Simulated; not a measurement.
# NaCu3O2: one candidate structure, part 2 of 2

Where does NaCu3O2 go from the start given, MAX phase (312) type (P6_3/mmc, No. 194)?

DFT PBE, scalar-relativistic, plane waves, PAW.

### Step 4. Relaxing cell and atoms

input.yaml reads:

```yaml
crystal:
  lattice:
    - [3.0175347723, 0.0, 0.0]
    - [-1.5087673862, 2.6132617696, 0.0]
    - [0.0, 0.0, 19.5314220875]
  atoms:
    - { symbol: Na, position: [0.0, 0.0, 0.25] }
    - { symbol: Na, position: [0.0, 0.0, 0.75] }
    - { symbol: Cu, position: [0.0, 0.0, 0.5] }
    - { symbol: Cu, position: [0.0, 0.0, 0.0] }
    - { symbol: Cu, position: [0.3333333333, 0.6666666667, 0.3765303287] }
    - { symbol: Cu, position: [0.6666666667, 0.3333333333, 0.8765303287] }
    - { symbol: Cu, position: [0.6666666667, 0.3333333333, 0.6234696713] }
    - { symbol: Cu, position: [0.3333333333, 0.6666666667, 0.1234696713] }
    - { symbol: O, position: [0.3333333333, 0.6666666667, 0.9368374386] }
    - { symbol: O, position: [0.6666666667, 0.3333333333, 0.4368374386] }
    - { symbol: O, position: [0.6666666667, 0.3333333333, 0.0631625614] }
    - { symbol: O, position: [0.3333333333, 0.6666666667, 0.5631625614] }
basis:
  ecutwfc: 420
kpoints:
  mp_grid: { grid: [12, 12, 2] }
hamiltonian:
  xc: pbe
scf:
  occupations: { method: gaussian, width: 0.1 }
output:
  forces: true
  stress: true
  eigenvalues: true
relax:
  adjacent_minimum: "off"
  f_tol: 0.01
  max_steps: 80
  cell: { stress_tol: 0.05 }
```

The run is started by

```console
> dft run input.yaml --threads 1 --pin off --max-ram 2560MiB --backend cpu --events-out ev --progress --plain --runs-dir out
```

Log:

```text
Warning: RAYON_NUM_THREADS=1 ignored (pool sized by the plan → 1); use --threads N
Engine: dft, aarch64-unknown-linux-gnu
Pseudopotentials: kind: paw
Pseudopotential: Na, paw, valence charge 9, recommended cutoff 420 eV (normal), Na.paw
Pseudopotential: Cu, paw, valence charge 19, recommended cutoff 420 eV (normal), Cu.paw
Pseudopotential: O, paw, valence charge 6, recommended cutoff 420 eV (normal), O.paw
Functional definition: PBE
  parameter kappa = 0.804
  parameter beta = 0.06672455060314922
  exchange = pbe_x(kappa = kappa, mu = beta*pi^2/3)
  correlation = pbe_c(beta = beta)
Crystal: 12 atoms, lattice volume = 154.017 Å³
Basis set: ecut = 420 eV, 2921 PW (Γ), exchange–correlation on 48×48×270 points (8 copies of the dense FFT grid, shifted against one another)
Bands: 94, of which v1, the nominal top of the filled ones, is band 78 counted from 1 (77 counted from 0)
Symmetry: 24 space group operations
Space group: P63/mmc (ITA 194), of the structure as read, at distance tolerance 5.4e-5 Å
k-points: 38 of 288
Non-local potential: Na, projectors of the file, l = 0: 3, l = 1: 2, l = 2: 1
Non-local potential: Cu, projectors of the file, l = 0: 3, l = 1: 2, l = 2: 3, l = 3: 1
Non-local potential: O, projectors of the file, l = 0: 2, l = 1: 2, l = 2: 1
PAW form: soft (Blöchl's): semilocal exchange-correlation on the pseudo side does not see the compensation charge
PAW one-centre angular grid: Na, 110 points (default); XC on 64 Gauss nodes
PAW one-centre angular grid: Cu, 590 points (default); XC on 64 Gauss nodes
PAW one-centre angular grid: O, 110 points (default); XC on 64 Gauss nodes
Initial density: superposition of atomic densities (neutral atoms: chi_scale 0, normalization atom), corrected by the library's trained network
Initial wavefunctions: pseudopotential atomic-orbital guess
Functional: x = pbe(κ = 0.804, μ = 0.2195149727645171), c = pbe(β = 0.06672455060314922)
SCF iter   1: F=—  HF=-44984.975700 eV  |F-HF|=—  |Δ(HF+E_count)|=         —  Δρ=5.09e-3  dr2=4.75e-2  ethr=1.77e-3  ⟨swp⟩=5.5  Hψ=11500  notcnv=0  defer=67
preconditioner: auto → LDOS  [metal: Δε(μ)=0.039 eV  Ē_g=11.909 eV  σ=0.100 eV  W_gap=0.21  n_scr=70 (ndim 8)  ℏωp=30.5 eV  f_vac=0.044  D(μ)=7.47/eV (n_scr^D=84)  β→1.0]
SCF iter   2: F=—  HF=-44984.974795 eV  |F-HF|=—  |Δ(HF+E_count)|=   9.05e-4  Δρ=5.56e-3  dr2=6.13e-2  ethr=3.05e-5  ⟨swp⟩=2.0  Hψ=6180  notcnv=0  defer=152
SCF iter   3: F=—  HF=-44984.969196 eV  |F-HF|=—  |Δ(HF+E_count)|=   5.60e-3  Δρ=5.43e-3  dr2=3.31e-2  ethr=3.05e-5  ⟨swp⟩=2.0  Hψ=4939  notcnv=0  defer=152
SCF iter   4: F=—  HF=-44984.966332 eV  |F-HF|=—  |Δ(HF+E_count)|=   2.86e-3  Δρ=2.75e-3  dr2=9.66e-3  ethr=2.12e-5  ⟨swp⟩=1.2  Hψ=3309  notcnv=0  defer=152
SCF iter   5: F=—  HF=-44984.966227 eV  |F-HF|=—  |Δ(HF+E_count)|=   1.05e-4  Δρ=1.81e-3  dr2=3.30e-3  ethr=6.19e-6  ⟨swp⟩=2.0  Hψ=4574  notcnv=0  defer=152
SCF iter   6: F=—  HF=-44984.965361 eV  |F-HF|=—  |Δ(HF+E_count)|=   8.67e-4  Δρ=5.48e-4  dr2=3.93e-4  ethr=2.12e-6  ⟨swp⟩=2.0  Hψ=6007  notcnv=0  defer=152
SCF iter   7: F=—  HF=-44984.965353 eV  |F-HF|=—  |Δ(HF+E_count)|=   8.06e-6  Δρ=1.36e-4  dr2=2.24e-5  ethr=2.52e-7  ⟨swp⟩=1.3  Hψ=3363  notcnv=0  defer=152
SCF iter   8: F=—  HF=-44984.965461 eV  |F-HF|=—  |Δ(HF+E_count)|=   1.08e-4  Δρ=6.22e-5  dr2=5.07e-6  ethr=1.44e-8  ⟨swp⟩=1.7  Hψ=3711  notcnv=0  defer=149
SCF iter   9: F=—  HF=-44984.965460 eV  |F-HF|=—  |Δ(HF+E_count)|=   2.80e-7  Δρ=3.07e-5  dr2=1.53e-6  ethr=3.25e-9  ⟨swp⟩=1.0  Hψ=3268  notcnv=0  defer=149
SCF iter  10: F=-44984.965460 eV  HF=-44984.965460 eV  |F-HF|=2.10e-8  |Δ(HF+E_count)|=   9.87e-8  Δρ=3.85e-6  dr2=2.74e-8  ethr=6.41e-11  ⟨swp⟩=7.9  Hψ=14010  notcnv=0
SCF 1 converged in 10 iterations: F = -44984.965460 eV  dr2 = 2.74e-8
relax step   1: F+E_penalty+E_count = -44984.96546016 eV  Δ(F+E_penalty+E_count) = +0.000e0 eV  max|allowed force component| = 6.309e-2 eV/Å  Δτ_max = 0.0000 Å  P = -0.092 GPa  Ω = 154.017 Å³  (10 SCF iters, dr2 threshold 1.00e-7 eV, accepted)
[... 14 lines left out ...]
relax step   2: F+E_penalty+E_count = -44984.96835098 eV  Δ(F+E_penalty+E_count) = -2.891e-3 eV  max|allowed force component| = 5.804e-2 eV/Å  Δτ_max = 0.0106 Å  P = -0.159 GPa  Ω = 154.468 Å³  energy of the carried Pulay correction = -1.176e-3 eV  (8 SCF iters, dr2 threshold 5.45e-7 eV, accepted)
[... 13 lines left out ...]
relax step   3: F+E_penalty+E_count = -44984.97146465 eV  Δ(F+E_penalty+E_count) = -3.114e-3 eV  max|allowed force component| = 4.401e-2 eV/Å  Δτ_max = 0.0049 Å  P = -0.024 GPa  Ω = 154.103 Å³  energy of the carried Pulay correction = -2.235e-4 eV  (9 SCF iters, dr2 threshold 2.11e-7 eV, accepted)
[... 14 lines left out ...]
relax step   4: F+E_penalty+E_count = -44984.96494585 eV  Δ(F+E_penalty+E_count) = +6.519e-3 eV  max|allowed force component| = 9.420e-2 eV/Å  Δτ_max = 0.0181 Å  P = -1.087 GPa  Ω = 154.809 Å³  energy of the carried Pulay correction = -2.064e-3 eV  (9 SCF iters, dr2 threshold 1.21e-7 eV, rejected (line search))
[... 17 lines left out ...]
relax step   5: F+E_penalty+E_count = -44984.97448026 eV  Δ(F+E_penalty+E_count) = -3.016e-3 eV  max|allowed force component| = 3.529e-3 eV/Å  Δτ_max = 0.0096 Å  P = -0.006 GPa  Ω = 153.554 Å³  energy of the carried Pulay correction = +1.213e-3 eV  (12 SCF iters, accepted)
[... 14 lines left out ...]
relax step   6: F+E_penalty+E_count = -44984.97356387 eV  Δ(F+E_penalty+E_count) = +9.164e-4 eV  max|allowed force component| = 3.656e-3 eV/Å  Δτ_max = 0.0000 Å  P = -0.011 GPa  Ω = 153.554 Å³  stress off target by 1.88e-2 GPa  SCF on the basis re-selected at this cell (its energy is not comparable with the rows above)  (10 SCF iters)
basis re-selected at this cell: Δ(F+E_penalty+E_count) = +9.164e-4 eV, ΔP = -0.005 GPa vs the last step (what re-selecting the basis moved, of the pressure what is left beyond the Pulay correction that the steps carried, after the strain that the cell walked since its last selection, with what the two solves' SCF thresholds leave and, on support functions, any second-order correction that the steps lacked; it is no measure of the basis error at this ecutwfc). This SCF's stress stands 1.88e-2 GPa from its target on what of the cell is left free (relax.cell.stress_tol is 5.00e-2 GPa) and its largest allowed force component is 3.66e-3 eV/Å (relax.f_tol is 1.00e-2 eV/Å): within both
SCF converged after 10 iterations
Free energy (F): -44984.973564 eV
Harris-Foulkes:  -44984.973564 eV  (|F-HF|=2.18e-11)
Internal energy: -44984.933847 eV  (E = F + TS)
E sigma→0 (E₀):  -44984.953706 eV
Entropy (-TS):   -0.039717 eV (-3.310 meV/atom)
Fermi energy:    10.050515 eV
--- Per-component energies (eV) ---
  E_band       = -3149.376878
  E_kinetic    = 2723.140155
  E_local      = -39526.993349  (includes V_loc(G=0)·N_el)
  E_nonlocal   = 2807.642836
  E_hartree    = 17494.226770
  E_xc         = -897.399603
  E_vxc        = -1152.881339  (∫ρ·V_xc dr)
  E_paw        = -11165.831471  (= ΣΔE_a)
  E_vpaw       = -2988.749472  (= ΣTr[D̂ρ^β])
  E_aug_tail   = 0.010470  (compensation charges beyond the density's cutoff)
  E_ewald      = -16419.729654
  E_smearing   = -0.039717  (= −TS)
  E_closure    = -0.000000  (closes the sum)
  Σ components = -44984.973564   (vs F -44984.973564, Δ=0.00e0)
--- Forces (eV/Å), atoms counted from 1 ---
  atom   1  Na    -0.00000000     0.00000000     0.00000000
  atom   2  Na     0.00000000    -0.00000000     0.00000000
  atom   3  Cu     0.00000000     0.00000000     0.00000000
  atom   4  Cu     0.00000000     0.00000000     0.00000000
  atom   5  Cu     0.00000000    -0.00000000    -0.00365557
  atom   6  Cu    -0.00000000     0.00000000    -0.00365557
  atom   7  Cu    -0.00000000     0.00000000     0.00365557
  atom   8  Cu    -0.00000000    -0.00000000     0.00365557
  atom   9  O      0.00000000    -0.00000000     0.00298885
  atom  10  O     -0.00000000     0.00000000     0.00298885
  atom  11  O     -0.00000000     0.00000000    -0.00298885
  atom  12  O      0.00000000    -0.00000000    -0.00298885
  max |Σ_I F_I| component: 1.81e-17 eV/Å
--- Stress (GPa, compression-positive) ---
       -0.018801       0.000000       0.000000
        0.000000      -0.018801       0.000000
        0.000000       0.000000       0.003790
  P = ⅓ Tr σ = -0.0113 GPa (-0.113 kbar)
--- Band table (eV; the first three rows and the last of 38) ---
  k-point 0: bands = ["-101.9893", "-101.9893", "-101.8505", "-101.8505", "-101.8505", "-101.8505", "-59.3893", "-59.3893", "-59.3893", "-59.3893", "-59.3504", "-59.3504", "-59.3307", "-59.3307", "-59.3291", "-59.3291", "-59.1920", "-59.1920", "-59.1920", "-59.1920", "-59.1920", "-59.1920", "-59.1920", "-59.1920", "-42.5292", "-42.5292", "-14.3918", "-14.3918", "-14.3853", "-14.3853", "-14.3853", "-14.3853", "-9.2447", "-9.2444", "-8.6201", "-8.6198", "2.9875", "3.0434", "4.4532", "4.7149", "5.4907", "5.4907", "5.4907", "5.4907", "6.1263", "6.4518", "6.4518", "6.4523", "6.4523", "6.7053", "7.4464", "7.6090", "7.7993", "7.7993", "7.7995", "7.7995", "7.8096", "7.8480", "8.0358", "8.0358", "8.0359", "8.0359", "8.1257", "8.1257", "8.1270", "8.1270", "8.2885", "8.2885", "8.2895", "8.2895", "8.6345", "8.6490", "8.6847", "9.1772", "9.3525", "9.3525", "9.3529", "9.3529", "10.4086", "10.4086", "10.4087", "10.4087", "11.5052", "12.6755", "13.2339", "14.8642", "15.3888", "16.5383", "19.2603", "20.7810", "21.4297", "24.1352", "24.1352", "24.2426"]
[... 3 lines left out ...]
--- Relaxed structure (5 steps of the walk, 4 accepted, 1 SCFs on fresh bases) ---
  F+E_penalty+E_count = -44984.97356387 eV   max|allowed force component| = 3.656e-3 eV/Å   (the final SCF, on the basis selected at the relaxed cell)
  cell:  # Å, volume = 153.5537 Å³
    - [2.9951216716516305, 2.865307940970376e-11, 0.0]
    - [-1.4975608358506296, 2.593851455061299, 0.0]
    - [0.0, 0.0, 19.765179631574092]
  atoms:
    - { symbol: Na, position: [-6.7218942274156896e-34, 3.3573677768799346e-33, 0.24999999999999994] }
    - { symbol: Na, position: [-1.411531656555813e-34, -3.324612969291706e-33, 0.7499999999999998] }
    - { symbol: Cu, position: [-3.077612879245393e-34, -2.538497587357413e-34, 0.4999999999999999] }
    - { symbol: Cu, position: [-2.7661271405950073e-34, -1.0645312462948738e-34, 1.8503554044491697e-20] }
    - { symbol: Cu, position: [0.3333333333333333, 0.6666666666666665, 0.3765009030446649] }
    - { symbol: Cu, position: [0.6666666666666665, 0.3333333333333333, 0.8765009030446648] }
    - { symbol: Cu, position: [0.6666666666666665, 0.3333333333333333, 0.6234990969553349] }
    - { symbol: Cu, position: [0.3333333333333333, 0.6666666666666665, 0.12349909695533508] }
    - { symbol: O, position: [0.3333333333333333, 0.6666666666666665, 0.9378337261521347] }
    - { symbol: O, position: [0.6666666666666665, 0.3333333333333333, 0.43783372615213484] }
    - { symbol: O, position: [0.6666666666666665, 0.3333333333333333, 0.062166273847865036] }
    - { symbol: O, position: [0.3333333333333333, 0.6666666666666665, 0.562166273847865] }
```

Run time: 3.9 min. Hardware: 1 thread of Arm Neoverse V1, shared host; peak memory 0.68 GiB.

Step by step:

| step | energy from step 1 (eV/cell) | largest force component (eV/Å) | pressure (GPa) | volume (Å³) |
| --- | --- | --- | --- | --- |
| 1 | 0.0000 | 0.0631 | -0.09 | 154.02 |
| 2 | -0.0029 | 0.0580 | -0.16 | 154.47 |
| 3 | -0.0060 | 0.0440 | -0.02 | 154.10 |
| 4 | 0.0005 | 0.0942 | -1.09 | 154.81 |
| 5 | -0.0090 | 0.0035 | -0.01 | 153.55 |
| 6 | -0.0081 | 0.0037 | -0.01 | 153.55 |

Step 1 is the start. Step 6 repeats the geometry before it on a plane-wave basis chosen anew for that cell, so its energy need not be comparable with the rows above. Step 4 was tried and not accepted.

|  | before | after | change |
| --- | --- | --- | --- |
| a (Å) | 3.018 | 2.995 | -0.7 % |
| b (Å) | 3.018 | 2.995 | -0.7 % |
| c (Å) | 19.531 | 19.765 | +1.2 % |
| volume (Å³/atom) | 12.83 | 12.80 | -0.3 % |
| shortest distance (Å) | 2.103 | 2.112 | +0.4 % |
| space group (0.01 Å) | P6_3/mmc | P6_3/mmc | same |

The run keeps the 24 symmetry operations of the start, so it could not have lowered the symmetry.

### Step 5. Results

The summary covers parts 1 to 2. Changes of volume or cell count from the first structure of part 1.

Formation energies count from the elements, computed with the same settings in runs not shown here.

| quantity | value |
| --- | --- |
| cell | a = 2.995 Å, b = 2.995 Å, c = 19.765 Å, α = 90.00°, β = 90.00°, γ = 120.00° |
| space group | P6_3/mmc (No. 194) |
| volume | 12.80 Å³/atom |
| gap on the mesh | none (metal) |
| formation energy from the elements | -0.100 eV/atom |

The space group stayed P6_3/mmc, and from the first guess the volume went from 13.08 to 12.80 Å³/atom. With -0.10 eV/atom it lies under the elements, which doesn't yet make it stable against other compounds of them. A spin-polarised run here lost its starting moments, which speaks against magnetism, though one start doesn't rule it out.
